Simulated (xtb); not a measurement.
**C2H3MgN (MgMe(CN)) at GFN0-xTB**

What is the electronic atomisation energy of C2H3MgN (MgMe(CN)) at GFN0-xTB? 

The calculation is run with xtb 6.7.1.

11 further runs of the same task are left out: 11 set aside as unsound or not needed.

### Step 1. The system as given

C2H3MgN: 7 atoms, total charge 0, spin state singlet. As SMILES, `[CH3][Mg][C]#N`. Geometry: a GFN2-xTB relaxation, a rough one for these elements and not checked as a minimum.

Bond lengths: Mg1–C2 2.094 Å, Mg1–C6 2.099 Å, C6–N7 1.150 Å, C2–H3 1.087 Å, C2–H4 1.094 Å, C2–H5 1.092 Å. Angles: C2–Mg1–C6 131.3°, Mg1–C6–N7 178.8°, Mg1–C2–H3 119.0°, Mg1–C2–H4 104.9°, Mg1–C2–H5 108.5°, H3–C2–H4 108.2°, H3–C2–H5 108.1°, H4–C2–H5 107.6°.

### Step 2. Energy and forces at GFN0-xTB

File in.coord:

```
$coord angs
     0.4622200     0.7251100    -0.5915500  Mg
     0.0656300     0.1083500     1.3697200  C
     0.6560200     0.5247600     2.1817800  H
     0.2149600    -0.9749100     1.3598500  H
    -0.9885200     0.2939800     1.5856700  H
    -0.0682900    -0.1149400    -2.4408200  C
    -0.3420300    -0.5623500    -3.4646600  N
$end
```

Started as:

```
$ xtb in.coord --grad --gfn 0 --parallel 1 > run.log 2> xtb.err
```

Output:

```text
* xtb version 6.7.1
[...]
          :  # basis functions                  28          :
[...]
          :  # electrons                        18          :
[...]
 Zeroth order Hamiltonian       ...        0 min,  0.000 sec ( 13.760%)
[...]
         ::                     SUMMARY                     ::
         :::::::::::::::::::::::::::::::::::::::::::::::::::::
         :: total energy              -9.525565422567 Eh    ::
         :: gradient norm              0.031219926301 Eh/a0 ::
         :: HOMO-LUMO gap              3.828962763889 eV    ::
         ::.................................................::
         :: H0 energy                 -9.577486043973 Eh    ::
         :: repulsion energy           0.152733944890 Eh    ::
         :: electrostat energy        -0.088970636345 Eh    ::
         :: -> Gsolv                   0.000000000000 Eh    ::
         ::    -> Gsasa                0.000000000000 Eh    ::
         ::    -> Gshift               0.000000000000 Eh    ::
         :: dispersion energy         -0.001083523811 Eh    ::
         :: short-range corr.         -0.010759163329 Eh    ::
         :: add. restraining           0.000000000000 Eh    ::
         :: total charge              -0.000000000000 e     ::
         :::::::::::::::::::::::::::::::::::::::::::::::::::::
[...]
         9        2.0000           -0.4073878             -11.0856 (HOMO)
        10                         -0.2666760              -7.2566 (LUMO)
[...]
     #   Z          covCN         q      C6AA      α(0)
     1  12 Mg       1.610     0.299    92.124    23.408
     2   6 C        3.574    -0.524    37.703     9.010
     3   1 H        0.925     0.183     1.187     1.704
     4   1 H        0.928     0.182     1.195     1.709
     5   1 H        0.926     0.182     1.196     1.710
     6   6 C        1.710     0.295    25.104     8.102
     7   7 N        0.914    -0.617    36.469     8.739
[...]
          | TOTAL ENERGY               -9.525565422567 Eh   |
          | GRADIENT NORM               0.031219926301 Eh/α |
          | HOMO-LUMO GAP               3.828962763889 eV   |
           -------------------------------------------------
[...]
```

Standard error:

```text
normal termination of xtb
```

Wall time 0.042 s (1 thread of Intel Xeon Platinum 8488C (Sapphire Rapids), shared host).

### Step 3. The C atom: the energy at GFN0-xTB

File .CHRG:

```
0
```

File .UHF:

```
2
```

File coord:

```
$coord
      0.000000000000      0.000000000000      0.000000000000  c
$end
```

Run the same way, it converges to -1.87986 Eh (log not shown).

### Step 4. The H atom: the energy at GFN0-xTB

File input.inp:

```
$chrg 0
$spin 1
$end
```

File coord:

```
$coord angs
     0.0000000     0.0000000     0.0000000  H
$end
```

Run the same way, it converges to -0.43814 Eh (log not shown).

### Step 5. The Mg atom: a single-point energy at GFN0-xTB

File struc.xyz:

```xyz
1
MgMe(CN)
Mg     0.00000     0.00000     0.00000
```

Run the same way, it converges to -0.65411 Eh (log not shown).

### Step 6. The N atom: a single-point energy at GFN0-xTB

.CHRG is that of step 3.

File .UHF:

```
3
```

File geom.xyz:

```xyz
1

N      0.00000     0.00000     0.00000
```

Run the same way, it converges to -2.65700 Eh (log not shown).

### Step 7. Results

At GFN0-xTB:

| quantity | value |
| --- | --- |
| molecule: total energy | -9.52557 Eh |
| molecule: dipole moment | 8.77 D |
| molecule: HOMO energy | -11.09 eV |
| molecule: LUMO energy | -7.26 eV |
| molecule: HOMO–LUMO gap | 3.83 eV |
| molecule: dispersion energy | -2.84 kJ/mol |
| molecule: largest force on an atom | 1.130 eV/Å |
| molecule: mean polarisability (D4 model) | 54.4 bohr³ |
| C atom: total energy | -1.87986 Eh |
| C atom: dipole moment | 0.00 D |
| C atom: HOMO energy (partly filled) | -9.80 eV |
| C atom: LUMO energy | -9.80 eV |
| C atom: mean polarisability (D4 model) | 12.3 bohr³ |
| H atom: total energy | -0.43814 Eh |
| H atom: dipole moment | 0.00 D |
| H atom: HOMO energy (partly filled) | -11.92 eV |
| H atom: mean polarisability (D4 model) | 5.0 bohr³ |
| Mg atom: total energy | -0.65411 Eh |
| Mg atom: dipole moment | 0.00 D |
| Mg atom: HOMO energy | -8.90 eV |
| Mg atom: LUMO energy | -3.39 eV |
| Mg atom: HOMO–LUMO gap | 5.51 eV |
| Mg atom: mean polarisability (D4 model) | 75.6 bohr³ |
| N atom: total energy | -2.65700 Eh |
| N atom: dipole moment | 0.00 D |
| N atom: HOMO energy (partly filled) | -11.54 eV |
| electronic atomisation energy | 31.030 eV |

The method runs without spin polarisation, so open shells lack the exchange term that lowers high spin: such energies come out too high. The largest force (molecule) is 1.13 eV/Å: the shape isn't a stationary point for this species at this level. Taking the molecule apart into free atoms costs 31.03 eV (2994 kJ/mol), before zero-point energy and without spin-orbit coupling. Tight-binding and semi-empirical models aren't fitted to free atoms, so this value can be far from the true one.
